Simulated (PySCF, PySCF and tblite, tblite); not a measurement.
**C₃H₁₀OSSi: a path driven as rotation about a bond, and NMR exchange**

How fast is rotation about a bond in C₃H₁₀OSSi (`CC(C)[S@](=O)[SiH3]`), and when do the exchanging lines merge?

Programs: PySCF 2.14.0 with density-fitted response routines of our own, and tblite 0.8.0. All values are computed, except where a source is named. Atoms count from 0 throughout.

### 1 The molecule as given

16 atoms, charge 0, multiplicity 1; geometry from: force field or distance geometry start.

Bonds of the start (Å): C0–C1 1.53, C0–H6 1.10, C0–H7 1.09, C0–H8 1.10, C1–C2 1.50, C1–H9 1.11, C1–S3 1.83, C2–H10 1.10, C2–H11 1.11, C2–H12 1.09, S3–O4 1.52, S3–Si5 2.13, Si5–H13 1.49, Si5–H14 1.48, Si5–H15 1.48.

### 2 GFN2-xTB relaxation, start minimum

What the job is given:

```
{"job": {"xc": "GFN2-xTB", "basis": "xTB", "kind": "relax"}, "charge": 0, "multiplicity": 1}
C     -0.653800     0.495300     1.384800
C     -0.871000    -0.479300     0.228700
C     -1.477200     0.179200    -0.980500
S      0.640300    -1.411900    -0.208200
O      1.202000    -2.008400     1.070000
Si     2.127700     0.019700    -0.714700
H     -0.033300     1.349800     1.095200
H     -0.195000     0.018000     2.256800
H     -1.621200     0.902700     1.711500
H     -1.571500    -1.254500     0.588900
H     -1.636900    -0.538600    -1.798300
H     -2.469000     0.602500    -0.731100
H     -0.871200     1.000200    -1.357500
H      2.419700     0.928200     0.428100
H      3.378400    -0.643200    -1.157200
H      1.624500     0.849300    -1.827900
```

On the command line:

```
$ OMP_NUM_THREADS=1 python ens_run.py task.json out
```

The driver reads the study from task.json and runs its stages one after another.

The log of the run:

```text
step      E/eV     max force
  0    -559.10459    2.346
  1    -559.25179    1.078
  2    -559.29037    0.270
  3    -559.29724    0.220
  4    -559.30229    0.169
  5    -559.30706    0.243
  6    -559.31070    0.238
  7    -559.31391    0.167
  8    -559.31681    0.167
  9    -559.31936    0.140
 10    -559.32123    0.125
 11    -559.32257    0.110
 12    -559.32391    0.120
 13    -559.32555    0.134
 14    -559.32718    0.086
 15    -559.32841    0.080
 16    -559.32931    0.067
 17    -559.33012    0.100
 18    -559.33096    0.089
 19    -559.33183    0.090
 20    -559.33269    0.085
 21    -559.33344    0.073
 22    -559.33401    0.072
 23    -559.33440    0.045
 24    -559.33469    0.038
 25    -559.33502    0.041
 26    -559.33542    0.054
 27    -559.33584    0.046
 28    -559.33623    0.044
 29    -559.33657    0.050
 30    -559.33688    0.042
 31    -559.33718    0.042
 32    -559.33745    0.036
 33    -559.33772    0.039
 34    -559.33798    0.039
 35    -559.33817    0.031
 36    -559.33828    0.025
 37    -559.33837    0.024
 38    -559.33848    0.037
 39    -559.33861    0.039
 40    -559.33872    0.023
 41    -559.33878    0.019
 42    -559.33884    0.021
 43    -559.33889    0.028
 44    -559.33894    0.023
 45    -559.33897    0.010
 46    -559.33899    0.013
 47    -559.33902    0.015
 48    -559.33905    0.020
 49    -559.33909    0.017
 50    -559.33911    0.010
 51    -559.33913    0.009
 52    -559.33914    0.010
 53    -559.33915    0.011
 54    -559.33916    0.008
 55    -559.33917    0.006
 56    -559.33917    0.007
 57    -559.33918    0.006
 58    -559.33918    0.006
 59    -559.33919    0.005
 60    -559.33919    0.006
 61    -559.33919    0.006
 62    -559.33920    0.005
 63    -559.33920    0.004
 64    -559.33920    0.004
 65    -559.33920    0.005
 66    -559.33921    0.005
 67    -559.33921    0.005
 68    -559.33921    0.004
 69    -559.33921    0.004
 70    -559.33922    0.005
 71    -559.33922    0.005
 72    -559.33922    0.003
 73    -559.31022    0.745
 74    -559.33305    0.266
 75    -559.33636    0.146
 76    -559.33829    0.095
 77    -559.33857    0.081
 78    -559.33891    0.042
 79    -559.33899    0.029
 80    -559.33906    0.027
 81    -559.33909    0.018
 82    -559.33911    0.013
 83    -559.33913    0.009
 84    -559.33914    0.013
 85    -559.33916    0.013
 86    -559.33918    0.015
 87    -559.33920    0.015
 88    -559.33922    0.015
 89    -559.33924    0.013
 90    -559.33926    0.015
 91    -559.33928    0.011
 92    -559.33929    0.007
 93    -559.33930    0.007
 94    -559.33931    0.011
 95    -559.33932    0.013
 96    -559.33933    0.009
 97    -559.33934    0.007
 98    -559.33935    0.006
 99    -559.33935    0.009
100    -559.33936    0.008
101    -559.33936    0.005
102    -559.33937    0.005
103    -559.33937    0.005
104    -559.33938    0.006
105    -559.33938    0.005
106    -559.33938    0.004
107    -559.33939    0.004
108    -559.33939    0.006
109    -559.33939    0.006
110    -559.33940    0.005
111    -559.33940    0.004
112    -559.33940    0.005
113    -559.33941    0.006
114    -559.33941    0.006
115    -559.33942    0.006
116    -559.33942    0.005
117    -559.33942    0.005
118    -559.33943    0.005
119    -559.33943    0.004
120    -559.33943    0.004
121    -559.33943    0.004
122    -559.33944    0.008
123    -559.33945    0.012
124    -559.33945    0.013
125    -559.33946    0.008
126    -559.33947    0.005
127    -559.33947    0.005
128    -559.33948    0.007
129    -559.33948    0.007
130    -559.33949    0.007
131    -559.33950    0.006
132    -559.33950    0.008
133    -559.33951    0.010
134    -559.33952    0.009
135    -559.33953    0.010
136    -559.33954    0.008
137    -559.33955    0.010
138    -559.33956    0.013
139    -559.33959    0.015
140    -559.33961    0.017
141    -559.33964    0.013
142    -559.33967    0.014
143    -559.33969    0.015
144    -559.33972    0.016
145    -559.33976    0.021
146    -559.33982    0.023
147    -559.33989    0.034
148    -559.33997    0.033
149    -559.34003    0.024
150    -559.34002    0.056
151    -559.34016    0.022
152    -559.34023    0.017
153    -559.34051    0.028
154    -559.34060    0.034
155    -559.34079    0.034
156    -559.34096    0.032
157    -559.34113    0.029
158    -559.34117    0.033
159    -559.34128    0.021
160    -559.34133    0.016
161    -559.34139    0.015
162    -559.34142    0.016
163    -559.34145    0.012
164    -559.34146    0.013
165    -559.34150    0.016
166    -559.34152    0.011
167    -559.34153    0.006
168    -559.34153    0.006
169    -559.34154    0.006
170    -559.34155    0.009
171    -559.34155    0.008
172    -559.34156    0.004
173    -559.34156    0.003
174    -559.34156    0.005
175    -559.34156    0.004
176    -559.34156    0.004
177    -559.34157    0.003
178    -559.34157    0.003
179    -559.34157    0.005
180    -559.34157    0.005
181    -559.34158    0.004
182    -559.34158    0.004
183    -559.34158    0.004
184    -559.34158    0.004
185    -559.34158    0.004
186    -559.34158    0.003
```

Relaxing gained 0.237 eV and moved the atoms by 0.31 Å on average (rms).

### 3 Relaxed scan, rotation

What the job is given:

```
{"job": {"xc": "GFN2-xTB", "basis": "xTB", "coordinate": [["t", [0, 1, 3, 4], 0.16666666666666666], ["t", [0, 1, 3, 5], 0.16666666666666666], ["t", [2, 1, 3, 4], 0.16666666666666666], ["t", [2, 1, 3, 5], 0.16666666666666666], ["t", [9, 1, 3, 4], 0.16666666666666666], ["t", [9, 1, 3, 5], 0.16666666666666666]], "kind": "drive"}, "charge": 0, "multiplicity": 1}
C     -0.673094     0.375841     1.468261
C     -0.925595    -0.468632     0.238527
C     -1.360218     0.308591    -0.986087
S      0.602500    -1.482597    -0.170004
O      1.173344    -1.897863     1.137485
Si     2.060905     0.088594    -0.812109
H     -0.139800     1.290135     1.214205
H     -0.072307    -0.199545     2.173483
H     -1.609618     0.643585     1.953510
H     -1.660692    -1.244571     0.472663
H     -1.399553    -0.343347    -1.856516
H     -2.351521     0.731430    -0.829365
H     -0.668452     1.124941    -1.191692
H      2.002875     1.270058     0.038477
H      3.343821    -0.584910    -0.701017
H      1.670192     0.364235    -2.190485
```

The log of the run:

```text
point  coordinate     E/eV
  0     33.800     -559.31240
  1     18.900     -559.24868
  2      3.500     -559.19808
  3    -12.000     -559.20444
  4    -27.100     -559.24244
  5    -42.100     -559.28844
  6    -56.900     -559.32416
  7    -71.600     -559.33453
```

The highest point is number 2, 2.6 kcal/mol above the first.

### 4 Nudged elastic band, leg 1

Changed since step 3:

```diff
@@ -1,2 +1,2 @@
-{"job": {"xc": "GFN2-xTB", "basis": "xTB", "coordinate": [["t", [0, 1, 3, 4], 0.16666666666666666], ["t", [0, 1, 3, 5], 0.16666666666666666], ["t", [2, 1, 3, 4], 0.16666666666666666], ["t", [2, 1, 3, 5], 0.16666666666666666], ["t", [9, 1, 3, 4], 0.16666666666666666], ["t", [9, 1, 3, 5], 0.16666666666666666]], "kind": "drive"}, "charge": 0, "multiplicity": 1}
+{"job": {"xc": "GFN2-xTB", "basis": "xTB", "kind": "neb"}, "charge": 0, "multiplicity": 1}
 C     -0.673094     0.375841     1.468261
```

The log of the run:

```text
image   E - E0 / eV
  0       0.0000
  1       0.0546
  2       0.1386
  3       0.1378
  4       0.0835
  5       0.0295
  6       0.0041
```

The highest point is number 2, 3.2 kcal/mol above the first.

### 5 Saddle search, leg 1

What the job is given:

```
{"job": {"xc": "GFN2-xTB", "basis": "xTB", "kind": "saddle"}, "charge": 0, "multiplicity": 1}
C     -1.035484     0.161752     1.642555
C     -0.874832    -0.469232     0.275369
C     -1.122175     0.511877    -0.853074
S      0.822479    -1.317007     0.206193
O      1.534357    -0.981158     1.470244
Si     2.073024    -0.092498    -1.186197
H     -0.457419     1.081239     1.708123
H     -0.674608    -0.515799     2.412969
H     -2.082709     0.387476     1.836019
H     -1.552226    -1.321942     0.173332
H     -1.024913     0.030834    -1.823463
H     -2.134768     0.907621    -0.771433
H     -0.428418     1.350183    -0.799930
H      2.173189     1.258775    -0.657562
H      3.342179    -0.802898    -1.134924
H      1.442324    -0.189222    -2.498219
```

The log of the run:

```text
step      E/eV     max force
  0    -559.20296   0.0326
  1    -559.20131   0.1237
  2    -559.20272   0.0443
  3    -559.20222   0.0251
  4    -559.20114   0.0722
  5    -559.20202   0.0202
  6    -559.20158   0.0188
  7    -559.20068   0.0503
  8    -559.20127   0.0175
  9    -559.20075   0.0204
 10    -559.20032   0.0270
 11    -559.19999   0.0210
 12    -559.19926   0.0336
 13    -559.19823   0.0260
 14    -559.19730   0.0590
 15    -559.19777   0.0191
 16    -559.19743   0.0081
 17    -559.19715   0.0255
 18    -559.19727   0.0041
lowest wavenumbers (cm-1): -68.7 115.6 129.8 156.5 188.5 233.0
```

Point group C1; 1 imaginary mode, 69i cm⁻¹, carried by C0, O4, C2, Si5. Steps downhill from it reached both ends.

### 6 Shieldings, start: PBE0/pcSseg-1 in dimethylsulfoxide

What the job is given:

```
{"job": {"kind": "nmr", "xc": "PBE0", "basis": "pcSseg-1", "solvent": "dimethylsulfoxide", "pop": false}, "charge": 0, "multiplicity": 1}
C     -0.673094     0.375841     1.468261
C     -0.925595    -0.468632     0.238527
C     -1.360218     0.308591    -0.986087
S      0.602500    -1.482597    -0.170004
O      1.173344    -1.897863     1.137485
Si     2.060905     0.088594    -0.812109
H     -0.139800     1.290135     1.214205
H     -0.072307    -0.199545     2.173483
H     -1.609618     0.643585     1.953510
H     -1.660692    -1.244571     0.472663
H     -1.399553    -0.343347    -1.856516
H     -2.351521     0.731430    -0.829365
H     -0.668452     1.124941    -1.191692
H      2.002875     1.270058     0.038477
H      3.343821    -0.584910    -0.701017
H      1.670192     0.364235    -2.190485
```

The log of the run:

```text
coarse grid: 13792 points
cycle   1  E = -882.4668630965  dE =  6.545e-01  |g| = 8.707e-01  |ddm| = 3.558e+00
cycle   2  E = -881.9794471455  dE =  4.874e-01  |g| = 1.747e+00  |ddm| = 2.967e+00
cycle   3  E = -882.6051287466  dE = -6.257e-01  |g| = 1.882e-01  |ddm| = 2.461e+00
cycle   4  E = -882.6118382676  dE = -6.710e-03  |g| = 8.586e-02  |ddm| = 2.479e-01
cycle   5  E = -882.6136850305  dE = -1.847e-03  |g| = 1.530e-02  |ddm| = 8.915e-02
cycle   6  E = -882.6137364306  dE = -5.140e-05  |g| = 4.656e-03  |ddm| = 1.636e-02
cycle   7  E = -882.6137415428  dE = -5.112e-06  |g| = 6.402e-04  |ddm| = 4.399e-03
final grid: 122224 points
cycle   8  E = -882.6616420590  dE = -2.794e-05  |g| = 9.928e-03  |ddm| = 2.645e-02
cycle   9  E = -882.6616128280  dE =  2.923e-05  |g| = 1.528e-02  |ddm| = 2.477e-02
cycle  10  E = -882.6616636637  dE = -5.084e-05  |g| = 2.150e-03  |ddm| = 1.627e-02
cycle  11  E = -882.6616645517  dE = -8.880e-07  |g| = 2.120e-04  |ddm| = 1.822e-03
cycle  12  E = -882.6616645605  dE = -8.837e-09  |g| = 9.751e-05  |ddm| = 2.800e-04
cycle  13  E = -882.6616645626  dE = -2.069e-09  |g| = 2.229e-05  |ddm| = 9.266e-05
cycle  14  E = -882.6616645627  dE = -1.201e-10  |g| = 2.306e-06  |ddm| = 2.382e-05
converged SCF energy = -882.6616645627

GIAO shielding tensors (ppm)
atom      isotropic    diamagn.    paramagn.     s11        s22        s33       span
  0 C      174.975     249.997     -75.022    156.550    176.208    192.167     35.617
  1 C      128.619     253.746    -125.127     96.365    127.657    161.835     65.470
  2 C      169.090     249.939     -80.849    154.714    166.455    186.102     31.388
  3 S      205.223    1055.180    -849.957     60.324    113.805    441.541    381.217
  4 O      357.044     401.127     -44.083    142.231    355.080    573.823    431.592
  5 Si     406.870     879.752    -472.882    356.761    410.205    453.645     96.884
  6 H       30.687      31.756      -1.070     26.283     29.039     36.738     10.455
  7 H       29.399      31.388      -1.989     24.274     29.258     34.664     10.391
  8 H       30.201      29.886       0.315     25.349     27.375     37.881     12.532
  9 H       28.161      32.150      -3.989     24.900     26.323     33.259      8.358
 10 H       30.519      30.338       0.181     25.975     28.220     37.362     11.387
 11 H       29.904      29.428       0.476     25.447     26.843     37.422     11.975
 12 H       30.973      31.563      -0.590     26.766     30.464     35.689      8.923
 13 H       27.086      29.671      -2.585     22.883     27.607     30.768      7.885
 14 H       27.650      28.864      -1.214     24.324     25.688     32.938      8.614
 15 H       27.311      29.096      -1.785     23.353     26.002     32.579      9.225
```

Wall time 19 s (1 thread of Intel Xeon Platinum 8559C, shared host); peak memory 0.86 GiB.

This run: HOMO -6.43 eV, LUMO -0.19 eV; dipole 5.41 D.

[end of part 1 of 2]
